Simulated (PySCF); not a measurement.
# Ir₃N: singlet, from a trigonal pyramidal start

Method: B3LYP, basis N def2-SVP, Ir def2-SVP with ECP60, scalar-relativistic core potentials, no spin–orbit coupling, density fitting; program: PySCF 2.14.0.

### Step 1. Starting geometry

4 atoms, charge 0, spin multiplicity 1.

Bond lengths: N1–Ir2 1.930 Å, N1–Ir3 1.930 Å, N1–Ir4 1.930 Å. Angles: Ir2–N1–Ir3 99.8°, Ir2–N1–Ir4 99.8°, Ir3–N1–Ir4 99.8°.

```xyz
4
charge 0 multiplicity 1
N     0.0000    0.0000    0.0000
Ir    1.7041    0.0000    0.9061
Ir   -0.8520    1.4758    0.9061
Ir   -0.8520   -1.4758    0.9061
```

### Step 2. Finding the electronic state

The steps below are one call of a driver around PySCF. For each, scf.py gives the equivalent set-up of the SCF; relaxations use the driver's own optimiser. After this first run the driver tries any further starts and a stability analysis.

Input file scf.py:

```python
from pyscf import gto, scf, dft
mol = gto.M(atom='''
N      0.000000     0.000000     0.000000
Ir     1.704100     0.000000     0.906100
Ir    -0.852000     1.475800     0.906100
Ir    -0.852000    -1.475800     0.906100''',
    basis={'N': 'def2-SVP', 'Ir': 'def2-SVP'},
    ecp={'Ir': 'def2-SVP'},
    charge=0, spin=0)
mf = dft.RKS(mol, xc='B3LYP')
mf.grids.atom_grid = (50, 194)
aux = {'N': 'def2-universal-JKFIT', 'Ir': 'def2-universal-JKFIT'}
mf = mf.density_fit(auxbasis=aux)
mf.conv_tol = 1e-08
mf.diis_space = 10
mf.max_cycle = 60
mf.init_guess = 'huckel'
mf.verbose = 4
mf.kernel()
```

Run with:

```
OMP_NUM_THREADS=2 python axn.py task.json out
```

Q: Estimate the wall time on 2 threads of Intel Xeon at 2.70GHz, shared host.

About 46 s, with a peak of 0.59 GiB.
